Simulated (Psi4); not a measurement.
# CH6AlNO (SMILES [CH3][Al]([NH2])[OH]): CCSD/6-31G(d) (spherical functions)

Aim: the energy change on altering one bond length of CH6AlNO at CCSD/6-31G* (spherical functions), from 2 runs. 

Program for the calculation: Psi4 1.11.

4 further runs of the same task are left out: 4 that didn't finish.

## Step 1: The molecule

CH6AlNO has 10 atoms, charge 0, and is taken as a singlet. SMILES: `[CH3][Al]([NH2])[OH]`. The shape is that of a PBE0-D4/def2-TZVP optimisation. This is one conformer, not always the lowest.

Bond lengths: C1–Al2 1.941 Å, Al2–N3 1.771 Å, Al2–O4 1.701 Å, C1–H5 1.094 Å, C1–H6 1.094 Å, C1–H7 1.093 Å, N3–H8 1.007 Å, N3–H9 1.006 Å, O4–H10 0.955 Å. Some angles: C1–Al2–N3 121.8°, C1–Al2–O4 118.1°, N3–Al2–O4 120.1°, Al2–C1–H5 111.0°, Al2–C1–H6 110.9°, Al2–C1–H7 112.4°, Al2–N3–H8 123.8°, Al2–N3–H9 126.3°, Al2–O4–H10 124.7°, H5–C1–H6 106.7°.

## Step 2: A single-point energy at CCSD/6-31G(d) (spherical functions)

Contents of job.inp:

```
memory 2200 MB

molecule mol {
  0 1
  C     -1.256300     1.059400    -0.079900
  Al     0.360100    -0.011800    -0.153900
  N      0.497500    -1.553400     0.706800
  O      1.665800     0.571500    -1.074400
  H     -1.627800     1.276900    -1.085300
  H     -1.064700     2.023600     0.399900
  H     -2.058000     0.565600     0.474700
  H     -0.239800    -1.950800     1.265800
  H      1.301300    -2.159000     0.719500
  H      2.504900     0.126700    -1.170100
  symmetry c1
  no_reorient
  no_com
}

set {
  basis           6-31G*
  puream          true
  e_convergence   1e-09
  d_convergence   1e-08
  scf_type        pk
  num_frozen_docc 8
}

e_tot, wfn = energy("ccsd", return_wfn=True)
```

Command:

```
$ psi4 -n 1 job.inp job.out
```

job.out:

```text
[...]
  Running in c1 symmetry.
[...]
  Nuclear repulsion =  157.806078875420610
[...]
  Multiplicity = 1
[...]
  Nalpha       = 20
  Nbeta        = 20
[...]
    Number of basis functions: 72
[...]
   @RHF iter   1:  -412.42889865007214   -1.14717e+00   9.85889e-03 DIIS/ADIIS
[...]
   @RHF iter  12:  -412.66377136280528   -1.93268e-12   2.10024e-09 DIIS
[...]
    Orbital Energies [Eh]
    ---------------------
    Doubly Occupied:
       1A    -58.430565     2A    -20.521304     3A    -15.516785
       4A    -11.180655     5A     -4.858653     6A     -3.174258
       7A     -3.172708     8A     -3.171127     9A     -1.283965
      10A     -1.097862    11A     -0.909811    12A     -0.664169
      13A     -0.631820    14A     -0.575520    15A     -0.531414
      16A     -0.529318    17A     -0.491343    18A     -0.479429
      19A     -0.420052    20A     -0.389707
[...]
  @RHF Final Energy:  -412.66377136280528
   => Energetics <=
    Nuclear Repulsion Energy =            157.8060788754206101
    One-Electron Energy =                -884.8787696642502851
    Two-Electron Energy =                 314.4089194260244540
    Total Energy =                       -412.6637713628052779
[...]
 Multipole Moments:
 ------------------------------------------------------------------------------------
     Multipole            Electronic (a.u.)      Nuclear  (a.u.)        Total (a.u.)
 ------------------------------------------------------------------------------------
 L = 1.  Multiply by 2.5417464519 to convert [e a0] to [Debye]
 Dipole X            :        -23.9376568           24.1285901            0.1909333
 Dipole Y            :         -0.3388455           -0.4078029           -0.7466484
 Dipole Z            :         10.8042574          -10.4373353            0.3669221
 Magnitude           :                                                    0.8535638
[...]
      * MP2 total energy                      = -413.191211768264566
[...]
      * CCSD total energy                     = -413.226642293167231
[...]
```

Run time: 8.1 s. Hardware: 1 thread of Intel Xeon 6975P-C (Granite Rapids), shared host; peak memory 0.37 GiB.

## Step 3: The distorted shape

Contents of ch6alno.py:

```python
import psi4

psi4.set_memory(2200000000)
psi4.set_num_threads(1)
psi4.core.set_output_file('psi4.out', False)

molecule = psi4.geometry("""
0 1
C     -1.81245711     1.67317674     1.36889682
Al     1.24209619    -0.35109789     1.22905708
N      1.50174456    -3.26429968     2.85554436
O      3.70951160     0.75117936    -0.51043581
H     -3.07609619     2.41299129    -2.05091976
H     -1.45038559     3.49525067     2.27558741
H     -3.32745055     0.74002998     2.41693893
H      0.10844949    -4.01527684     3.91190126
H      3.02070642    -4.40871782     2.87954388
H      5.29518079    -0.08937082    -0.69128260
units au
symmetry c1
""")

psi4.set_options({
    'puream': True,
    'e_convergence': 1e-09,
    'd_convergence': 1e-08,
    'scf_type': 'pk',
    'num_frozen_docc': 8,
})

E = psi4.energy("ccsd/6-31G*", molecule=molecule)
print(f'ccsd/6-31G* energy: {E:.10f} Eh')
```

Command:

```
$ python ch6alno.py
```

psi4.out:

```text
[...]
  Running in c1 symmetry.
[...]
  Nuclear repulsion =  155.451656596889308
[...]
  Multiplicity = 1
[...]
  Nalpha       = 20
  Nbeta        = 20
[...]
    Number of basis functions: 72
[...]
   @RHF iter   1:  -412.23439568216912   -1.30427e+00   1.01610e-02 DIIS/ADIIS
[...]
   @RHF iter  13:  -412.52299309616137   -7.38964e-13   2.05011e-09 DIIS
[...]
    Orbital Energies [Eh]
    ---------------------
    Doubly Occupied:
       1A    -58.444558     2A    -20.524266     3A    -15.525377
       4A    -11.258384     5A     -4.871739     6A     -3.187531
       7A     -3.185929     8A     -3.184424     9A     -1.286746
      10A     -1.106018    11A     -0.893913    12A     -0.667569
      13A     -0.639827    14A     -0.583484    15A     -0.557288
      16A     -0.494665    17A     -0.483704    18A     -0.460518
      19A     -0.398656    20A     -0.359463
[...]
  @RHF Final Energy:  -412.52299309616137
   => Energetics <=
    Nuclear Repulsion Energy =            155.4516565968893076
    One-Electron Energy =                -879.7211801093520762
    Two-Electron Energy =                 311.7465304163014252
    Total Energy =                       -412.5229930961613718
[...]
 Multipole Moments:
 ------------------------------------------------------------------------------------
     Multipole            Electronic (a.u.)      Nuclear  (a.u.)        Total (a.u.)
 ------------------------------------------------------------------------------------
 L = 1.  Multiply by 2.5417464519 to convert [e a0] to [Debye]
 Dipole X            :          3.7743071           -3.3920872            0.3822198
 Dipole Y            :         -0.9574023            0.0816163           -0.8757861
 Dipole Z            :          0.1707867            0.7374328            0.9082195
 Magnitude           :                                                    1.3183155
[...]
      * MP2 total energy                      = -413.060720949985864
[...]
      * CCSD total energy                     = -413.109184817926803
```

Standard output:

```text
ccsd/6-31G* energy: -413.1091848179 Eh
```

It took 8.4 s on 1 thread of Intel Xeon 6975P-C (Granite Rapids), shared host; peak memory 0.37 GiB.

## Step 4: What came out

Level: CCSD/6-31G* (spherical functions), 8 core orbitals frozen.

```
                                                         quantity          value
                                        first shape: total energy  -413.22664 Eh
                 first shape: HOMO energy (Hartree–Fock orbitals)      -10.60 eV
                 first shape: LUMO energy (Hartree–Fock orbitals)        3.42 eV
               first shape: HOMO–LUMO gap (Hartree–Fock orbitals)       14.03 eV
         first shape: correlation energy (8 core orbitals frozen)     -562.9 mEh
                                       first shape: T1 diagnostic          0.012
                                    distorted shape: total energy  -413.10918 Eh
             distorted shape: HOMO energy (Hartree–Fock orbitals)       -9.78 eV
             distorted shape: LUMO energy (Hartree–Fock orbitals)        1.95 eV
           distorted shape: HOMO–LUMO gap (Hartree–Fock orbitals)       11.73 eV
     distorted shape: correlation energy (8 core orbitals frozen)     -586.2 mEh
                                   distorted shape: T1 diagnostic          0.018
energy change with the C1–H5 bond stretched from 1.094 to 1.969 Å       3.196 eV
```

**Reading.** With the C1–H5 bond stretched from 1.094 to 1.969 Å the energy rises by 3.20 eV (74 kcal/mol). The first shape isn't relaxed at this level, so the change isn't measured from a minimum.
